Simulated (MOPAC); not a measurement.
# One shape, several levels: CH6BNS (SMILES CSBN)

Aim: a comparison of 4 runs (AM1, PM3, PM6, PM7) of CH6BNS. 

The calculation is run with MOPAC 23.2.5.

## (1) The molecule

CH6BNS has 10 atoms, charge 0, and is taken as a singlet. SMILES: `CSBN`. The shape is that of a GFN2-xTB optimisation. This is one conformer, not always the lowest.

Bond lengths: C1–S2 1.826 Å, S2–B3 1.802 Å, B3–N4 1.384 Å, C1–H5 1.085 Å, C1–H6 1.085 Å, C1–H7 1.085 Å, B3–H8 1.170 Å, N4–H9 1.005 Å, N4–H10 1.006 Å. Some angles: C1–S2–B3 101.4°, S2–B3–N4 119.2°, S2–C1–H5 109.5°, S2–C1–H6 109.6°, S2–C1–H7 107.1°, S2–B3–H8 119.7°, N4–B3–H8 121.1°, B3–N4–H9 123.9°, B3–N4–H10 123.0°, H5–C1–H6 110.5°.

## (2) Energy and forces at AM1 (run 1)

The input, calc.mop:

```
AM1 DISP GRADIENTS BONDS 1SCF AUX(PRECISION=6) THREADS=1
gradient of CH6BNS

C -1.839640 1 0.604900 1 0.006780 1
S -0.349140 1 0.373890 1 -1.022440 1
B 0.807510 1 -0.313750 1 0.175930 1
N 2.092710 1 -0.629520 1 -0.229320 1
H -1.624560 1 1.311270 1 0.802270 1
H -2.147660 1 -0.350330 1 0.419680 1
H -2.615630 1 0.998800 1 -0.640650 1
H 0.463640 1 -0.486130 1 1.280480 1
H 2.793200 1 -1.016180 1 0.378400 1
H 2.419570 1 -0.492940 1 -1.171130 1
```

On the command line:

```
$ mopac calc.mop
```

calc.out:

```text
MOPAC v23.2.5
AM1 CALCULATION RESULTS
[...]
           Empirical Formula: C H6 N S B  =    10 atoms
      MOLECULAR POINT GROUP   :   Cs
[...]
     SCF FIELD WAS ACHIEVED
[...]
                              SUM =        -46.92816 KCAL/MOL = FINAL HEAT OF FORMATION
          TOTAL ENERGY            =       -683.71722 EV
          ELECTRONIC ENERGY       =      -2052.21268 EV
          CORE-CORE REPULSION     =       1368.49546 EV
          COSMO AREA              =        115.84 SQUARE ANGSTROMS
          COSMO VOLUME            =        100.99 CUBIC ANGSTROMS
          GRADIENT NORM           =        104.48795          =       33.04199 PER ATOM
          IONIZATION POTENTIAL    =          8.843943 EV
          HOMO LUMO ENERGIES (EV) =         -8.844  0.871
          NO. OF FILLED LEVELS    =         12
          MOLECULAR WEIGHT        =         74.9351         POINT GROUP:  Cs
[...]
 DIPOLE           X         Y         Z       TOTAL
 POINT-CHG.     0.577    -0.252     0.249     0.677
 HYBRID         0.348    -0.369     1.006     1.126
 SUM            0.925    -0.621     1.255     1.678
[...]
 * JOB ENDED NORMALLY *
[...]
```

It took 0.04 s on 1 thread of Intel Xeon Platinum 8375C at 2.90GHz (Ice Lake), shared host.

## (3) Energy and forces at PM3 (run 2)

The input, job.mop:

```
DISP BONDS GRADIENTS 1SCF PM3 AUX(PRECISION=6) T=10M THREADS=1
CH6BNS gradient

C     -1.839640 +1     0.604900 +1     0.006780 +1
S     -0.349140 +1     0.373890 +1    -1.022440 +1
B      0.807510 +1    -0.313750 +1     0.175930 +1
N      2.092710 +1    -0.629520 +1    -0.229320 +1
H     -1.624560 +1     1.311270 +1     0.802270 +1
H     -2.147660 +1    -0.350330 +1     0.419680 +1
H     -2.615630 +1     0.998800 +1    -0.640650 +1
H      0.463640 +1    -0.486130 +1     1.280480 +1
H      2.793200 +1    -1.016180 +1     0.378400 +1
H      2.419570 +1    -0.492940 +1    -1.171130 +1
```

On the command line:

```
$ mopac job.mop
```

job.out:

```text
MOPAC v23.2.5
PM3 CALCULATION RESULTS
[...]
           Empirical Formula: C H6 N S B  =    10 atoms
      MOLECULAR POINT GROUP   :   Cs
[...]
     SCF FIELD WAS ACHIEVED
[...]
                              SUM =        -38.77798 KCAL/MOL = FINAL HEAT OF FORMATION
          TOTAL ENERGY            =       -657.07231 EV
          ELECTRONIC ENERGY       =      -2029.69148 EV
          CORE-CORE REPULSION     =       1372.61917 EV
          COSMO AREA              =        115.84 SQUARE ANGSTROMS
          COSMO VOLUME            =        100.99 CUBIC ANGSTROMS
          GRADIENT NORM           =         55.50724          =       17.55293 PER ATOM
          IONIZATION POTENTIAL    =          8.671180 EV
          HOMO LUMO ENERGIES (EV) =         -8.671  0.849
          NO. OF FILLED LEVELS    =         12
          MOLECULAR WEIGHT        =         74.9351         POINT GROUP:  Cs
[...]
 DIPOLE           X         Y         Z       TOTAL
 POINT-CHG.     1.349    -0.310    -0.504     1.473
 HYBRID         0.349    -0.435     1.260     1.378
 SUM            1.698    -0.744     0.756     2.002
[...]
 * JOB ENDED NORMALLY *
[...]
```

Wall time 0.04 s (1 thread of Intel Xeon Platinum 8375C at 2.90GHz (Ice Lake), shared host).

Run 3 isn't shown in full; the table further down has it.

## (4) Energy and gradient at PM7 (run 4)

The input, job.mop:

```
PM7 1SCF DISP GRADIENTS BONDS AUX(PRECISION=9) THREADS=1
CH6BNS, PM7

C -1.839640 1 0.604900 1 0.006780 1
S -0.349140 1 0.373890 1 -1.022440 1
B 0.807510 1 -0.313750 1 0.175930 1
N 2.092710 1 -0.629520 1 -0.229320 1
H -1.624560 1 1.311270 1 0.802270 1
H -2.147660 1 -0.350330 1 0.419680 1
H -2.615630 1 0.998800 1 -0.640650 1
H 0.463640 1 -0.486130 1 1.280480 1
H 2.793200 1 -1.016180 1 0.378400 1
H 2.419570 1 -0.492940 1 -1.171130 1
```

On the command line:

```
$ mopac job.mop
```

job.out:

```text
MOPAC v23.2.5
PM7 CALCULATION RESULTS
[...]
           Empirical Formula: C H6 N S B  =    10 atoms
      MOLECULAR POINT GROUP   :   Cs
[...]
     SCF FIELD WAS ACHIEVED
[...]
                              SUM =        -35.56584 KCAL/MOL = FINAL HEAT OF FORMATION
          TOTAL ENERGY            =       -624.94758 EV
          ELECTRONIC ENERGY       =      -1936.75744 EV
          CORE-CORE REPULSION     =       1311.80985 EV
          COSMO AREA              =        115.84 SQUARE ANGSTROMS
          COSMO VOLUME            =        100.99 CUBIC ANGSTROMS
          GRADIENT NORM           =         40.24351          =       12.72611 PER ATOM
          IONIZATION POTENTIAL    =          8.570467 EV
          HOMO LUMO ENERGIES (EV) =         -8.570 -0.296
          NO. OF FILLED LEVELS    =         12
          MOLECULAR WEIGHT        =         74.9351         POINT GROUP:  Cs
[...]
 DIPOLE           X         Y         Z       TOTAL
 POINT-CHG.     1.126    -0.609     0.949     1.594
 HYBRID         0.393    -0.146     0.074     0.425
 SUM            1.519    -0.755     1.023     1.980
[...]
 * JOB ENDED NORMALLY *
[...]
```

Run time: 0.06 s. Hardware: 1 thread of Intel Xeon Platinum 8375C at 2.90GHz (Ice Lake), shared host.

## (5) The series

```tsv
run	level	heat of formation (kcal/mol)	dipole moment (D)	HOMO energy (eV)	LUMO energy (eV)	wall time
1	AM1	-46.93	1.68	-8.84	0.87	0.04 s
2	PM3	-38.78	2.00	-8.67	0.85	0.04 s
3	PM6	-36.33	1.91	-8.61	0.66	0.04 s
4	PM7	-35.57	1.98	-8.57	-0.30	0.06 s
```

## (6) Results

| quantity | value |
| --- | --- |
| run 4: total energy | -22.96640 Eh |
| run 4: dipole moment | 1.98 D |
| run 4: HOMO energy | -8.57 eV |
| run 4: LUMO energy | -0.30 eV |
| run 4: HOMO–LUMO gap | 8.27 eV |
| run 4: dispersion energy | -1.78 kJ/mol |
| run 4: heat of formation at this unrelaxed shape | -35.6 kcal/mol |
| run 4: largest force on an atom | 1.178 eV/Å |

The dipole moment runs from 1.68 D (AM1) to 2.00 D (PM3). The HOMO–LUMO gap runs from 8.27 eV (PM7) to 9.71 eV (AM1). All runs together took 0.18 s, the longest 0.06 s.
